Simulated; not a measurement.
# One shape, several levels: triplet GaH2O2F

We compute a comparison of 5 runs (UHF/6-31G*, UBHLYP/6-31G*, UBLYP/6-31G*, UPBE-QIDH/6-31G*, RPA@PBE0/6-31G*) of triplet GaH2O2F. 

Program for the calculation: unnamed code.

62 further runs of the same task are left out: 62 set aside as unsound or not needed.

## Step 1: The molecule

The species is GaH2O2F (6 atoms), meant as a triplet with charge 0. SMILES of the parent species: `[OH][Ga]([OH])[F]`. The shape is that of a PBE0-D4/def2-TZVP optimisation. This is one conformer, not always the lowest. That shape belongs to the parent species and isn't relaxed for this state.

Bond lengths: O1–Ga2 1.769 Å, Ga2–O3 1.762 Å, Ga2–F4 1.743 Å, O1–H5 0.960 Å, O3–H6 0.960 Å. Angles: O1–Ga2–O3 123.2°, O1–Ga2–F4 118.9°, O3–Ga2–F4 117.8°, Ga2–O1–H5 113.2°, Ga2–O3–H6 112.9°.

## Step 2: A single-point energy at UHF/6-31G(d) (spherical functions) (run 1)

Contents of run.yaml:

```yaml
crystal:
  periodic: [false, false, false]
  atoms:
    - {symbol: O, position_ang: [-0.297200, 1.351000, -0.574800]}
    - {symbol: Ga, position_ang: [-0.068200, -0.342400, -0.117600]}
    - {symbol: O, position_ang: [0.794400, -0.842300, 1.335300]}
    - {symbol: F, position_ang: [-0.722600, -1.588800, -1.144800]}
    - {symbol: H, position_ang: [-0.788800, 1.459000, -1.392800]}
    - {symbol: H, position_ang: [1.124200, -0.100400, 1.848500]}
basis:
  gaussian:
    orbitals: 6-31G_st_-spherical.json
magnetization:
  spin_polarized: true
  initial_magnetization: 2
hamiltonian:
  xc: hf
accuracy: high
output:
  orbitals: {seedname: orbitals}
```

The basis set 6-31G* is read from a file made from the Basis Set Exchange's data (not shown).

Command:

```sh
$ dft run run.yaml --threads 1 --pin off --max-ram 3480MiB --events-out events.jsonl --progress --plain --runs-dir runs
```

Output:

```text
Warning: RAYON_NUM_THREADS=1 ignored (pool sized by the plan → 1); use --threads N
Functional definition: HF
  name "HF"
  exchange = exact_x
  correlation = 0
1622 factors; integrals over basis functions are off by at most 4.1e-9 eV
mean field evaluation 1: about -59129.9974 eV, gradient 2.8e1 eV
mean field evaluation 2: about -59130.0073 eV, gradient 2.8e1 eV
mean field evaluation 4: about -59133.4713 eV, gradient 2.9e0 eV
mean field evaluation 8: about -59133.6579 eV, gradient 1.5e0 eV
mean field evaluation 16: about -59134.8016 eV, gradient 4.2e-4 eV
mean field evaluation 32: about -59134.7838 eV, gradient 2.9e-1 eV
mean field evaluation 64: about -59134.3102 eV, gradient 1.7e0 eV
mean field evaluation 96: about -59134.7941 eV, gradient 1.8e-1 eV
mean field evaluation 128: about -59130.1984 eV, gradient 2.4e1 eV
mean field evaluation 160: about -59131.1880 eV, gradient 4.3e0 eV
mean field evaluation 192: about -59133.9250 eV, gradient 2.6e-2 eV
mean field evaluation 224: about -59132.6316 eV, gradient 4.0e-1 eV
mean field evaluation 256: about -59134.7238 eV, gradient 6.1e-1 eV
mean field evaluation 288: about -59133.9565 eV, gradient 1.1e0 eV
mean field evaluation 320: about -59129.8271 eV, gradient 9.7e0 eV
mean field evaluation 352: about -59126.3983 eV, gradient 3.4e1 eV
mean field evaluation 384: about -59130.4413 eV, gradient 1.8e1 eV
mean field evaluation 416: about -59133.5999 eV, gradient 1.6e-3 eV
mean field -59134.81547496 eV, -2173.1643856873 hartree, gradient 2.5e-8 eV, S^2 2.008794; 3 other end points of the search recorded, 0 dependent functions left out
reference -59134.81547496 eV, -2173.1643856873 hartree; 30, 28 occupied and 48, 50 virtual orbitals, 1622 factors
Total energy: -59134.81547496 eV, -2173.1643856873 hartree
```

Run time: 21 s. Hardware: 1 thread of Arm Neoverse V2, shared host; peak memory 0.28 GiB.

## Step 3: The energy at UBHLYP/6-31G(d) (spherical functions) (run 2)

Contents of molecule.yaml:

```yaml
crystal:
  periodic: [false, false, false]
  atoms:
    - {symbol: O, position_ang: [-0.297200, 1.351000, -0.574800]}
    - {symbol: Ga, position_ang: [-0.068200, -0.342400, -0.117600]}
    - {symbol: O, position_ang: [0.794400, -0.842300, 1.335300]}
    - {symbol: F, position_ang: [-0.722600, -1.588800, -1.144800]}
    - {symbol: H, position_ang: [-0.788800, 1.459000, -1.392800]}
    - {symbol: H, position_ang: [1.124200, -0.100400, 1.848500]}
basis:
  gaussian:
    orbitals: 6-31G_st_-spherical.json
output: {orbitals: {seedname: orbitals}}
magnetization:
  spin_polarized: true
  initial_magnetization: 2
accuracy: high
hamiltonian:
  xc: {name: BHLYP}
```

The basis set 6-31G* is read from a file made from the Basis Set Exchange's data (not shown).

Command:

```sh
$ dft run molecule.yaml --threads 1 --pin off --max-ram 3480MiB --events-out events.jsonl --progress --plain --runs-dir runs
```

Output:

```text
Warning: RAYON_NUM_THREADS=1 ignored (pool sized by the plan → 1); use --threads N
Functional definition: BHLYP
  name "BHLYP"
  parameter a = 0.5
  exchange = (1 - a)*b88_x + a*exact_x
  correlation = lyp_c
1622 factors; integrals over basis functions are off by at most 4.1e-9 eV
mean field evaluation 1: about -59200.9501 eV, gradient 3.7e1 eV
mean field evaluation 2: about -59199.3595 eV, gradient 4.5e1 eV
mean field evaluation 4: about -59205.6953 eV, gradient 5.0e0 eV
mean field evaluation 8: about -59205.8576 eV, gradient 3.6e-1 eV
mean field evaluation 16: about -59205.8589 eV, gradient 1.4e-2 eV
mean field evaluation 32: about -59205.5298 eV, gradient 4.2e0 eV
mean field -59205.96894006 eV, -2175.7792273000 hartree, gradient 8.9e-8 eV, S^2 2.006242; 8 other end points of the search recorded, 0 dependent functions left out
reference -59205.96896561 eV, -2175.7792282389 hartree; 30, 28 occupied and 48, 50 virtual orbitals, 1622 factors
Total energy: -59205.96896561 eV, -2175.7792282389 hartree
```

It took 40 s on 1 thread of Arm Neoverse V2, shared host; peak memory 0.38 GiB.

Runs 3 to 4 aren't shown in full; the table further down has their settings and results.

## Step 4: The energy at RPA@PBE0/6-31G(d) (spherical functions) (run 5)

molecule.yaml, as its differences from that of step 3:

```diff
@@ -10,10 +10,7 @@
 basis:
-  gaussian:
-    orbitals: 6-31G_st_-spherical.json
-output: {orbitals: {seedname: orbitals}}
-magnetization:
-  spin_polarized: true
-  initial_magnetization: 2
+  gaussian: {orbitals: 6-31G_st_-spherical.json}
+correlation: {method: rpa, frozen_orbitals: {F: 1, Ga: 9, H: 0, O: 1}}
+hamiltonian: {xc: pbe0}
+magnetization: {spin_polarized: true, initial_magnetization: 2}
 accuracy: high
-hamiltonian:
-  xc: {name: BHLYP}
+total_charge: 0
```

The basis set 6-31G* is read from a file made from the Basis Set Exchange's data (not shown).

Command:

```sh
$ dft run molecule.yaml --threads 1 --pin off --max-ram 3480MiB --events-out events.jsonl --progress --plain --runs-dir runs
```

Output:

```text
Warning: RAYON_NUM_THREADS=1 ignored (pool sized by the plan → 1); use --threads N
Functional definition: PBE0
  name "PBE0"
  parameter a = 0.25
  parameter kappa = 0.804
  parameter beta = 0.06672455060314922
  exchange = (1 - a)*pbe_x(kappa = kappa, mu = beta*pi^2/3) + a*exact_x
  correlation = pbe_c(beta = beta)
1622 factors; integrals over basis functions are off by at most 4.1e-9 eV
mean field evaluation 1: about -59190.3429 eV, gradient 4.1e1 eV
mean field evaluation 2: about -59190.4546 eV, gradient 4.1e1 eV
mean field evaluation 4: about -59193.6265 eV, gradient 2.4e1 eV
mean field evaluation 8: about -59196.2235 eV, gradient 6.0e-1 eV
mean field evaluation 16: about -59196.2369 eV, gradient 2.0e-2 eV
mean field evaluation 32: about -59196.2369 eV, gradient 2.3e-6 eV
mean field evaluation 64: about -59195.1196 eV, gradient 1.1e1 eV
mean field -59196.23687593 eV, -2175.4215805401 hartree, gradient 7.5e-8 eV, S^2 2.014745; 7 other end points of the search recorded, 0 dependent functions left out
12 core orbitals not correlated: weight in the atoms' cores, before any rotation towards them, 1.000 or more for the frozen orbitals, at most 0.000 for the correlated occupied ones
reference -59132.60803033 eV, -2173.0832635934 hartree; 18, 16 occupied and 48, 50 virtual orbitals, 1622 factors
Total energy: -59160.98209334 eV, -2174.1259911763 hartree
```

Wall time 54 s (1 thread of Arm Neoverse V2, shared host); peak memory 0.41 GiB.

## Step 5: All runs side by side

```
run                                   level  frozen core orbitals   energy (Eh)  HOMO energy (eV)   ⟨S²⟩  wall time
  1        UHF/6-31G* (spherical functions)                     –  -2173.164386             -5.39  2.009       21 s
  2     UBHLYP/6-31G* (spherical functions)                     –  -2175.779228             -4.49  2.006       40 s
  3      UBLYP/6-31G* (spherical functions)                     –  -2175.988961             -2.79  2.004       35 s
  4  UPBE-QIDH/6-31G* (spherical functions)                    12  -2174.969727             -5.01  2.006       23 s
  5   RPA@PBE0/6-31G* (spherical functions)                    12  -2174.125991                 –  2.015       54 s
```

## Step 6: Results

```
                                quantity           value
                     run 5: total energy  -2174.12599 Eh
 run 5: RPA correlation energy (valence)     -1042.7 mEh
run 5: ⟨S²⟩ of the reference determinant           2.015
```

Totals of different functionals can't be ranked against each other. All runs together took 2.9 min, the longest 54 s.
